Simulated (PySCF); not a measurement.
# C₈H₁₀BO radical: open-shell or spin-flip excitations

Computed with PySCF 2.14.0 and routines of our own; the level stands in each step. Atoms count from 0.

## 1. The system as given

20 atoms, charge 0, multiplicity 2; geometry from: GFN2-xTB.

## 2. Open-shell or spin-flip excitations: unrestricted TDA CAM-B3LYP/def2-SVP

Job settings and geometry (Å):

```
{"job": {"kind": "uabs", "xc": "CAM-B3LYP", "basis": "def2-SVP", "nstates": 10, "tda": true}, "charge": 0, "multiplicity": 2}
C     -2.247751    -1.176913     0.517898
B     -1.413770     0.095743     0.111303
C     -2.128033     1.472693    -0.173183
C      0.153862    -0.010843    -0.012248
C      0.942003     1.102592    -0.375299
C      2.331888     1.026520    -0.488627
C      2.991063    -0.145895    -0.249306
C      2.258973    -1.339212     0.128901
O      2.825820    -2.417914     0.353563
C      0.819431    -1.196058     0.229478
H     -1.930546    -1.560297     1.487271
H     -3.318947    -1.000448     0.573757
H     -2.089020    -1.991130    -0.188523
H     -1.758975     2.252934     0.492092
H     -3.208201     1.434486    -0.058226
H     -1.922619     1.819983    -1.185482
H      0.458245     2.046558    -0.574472
H      2.887397     1.911040    -0.769911
H      4.064768    -0.225355    -0.332405
H      0.279265    -2.087806     0.510383
```

Level: unrestricted TDA CAM-B3LYP/def2-SVP, vertical, gas phase, core orbitals frozen in the response.

Started as:

```console
OMP_NUM_THREADS=1 python excited_run.py task.json out
```

This one command runs all jobs of the session in turn.

Q: Estimate the wall time and peak memory of this first job on 1 thread of Intel Xeon Platinum 8488C, shared host.

About 1.9 min, with a peak of 0.88 GiB.
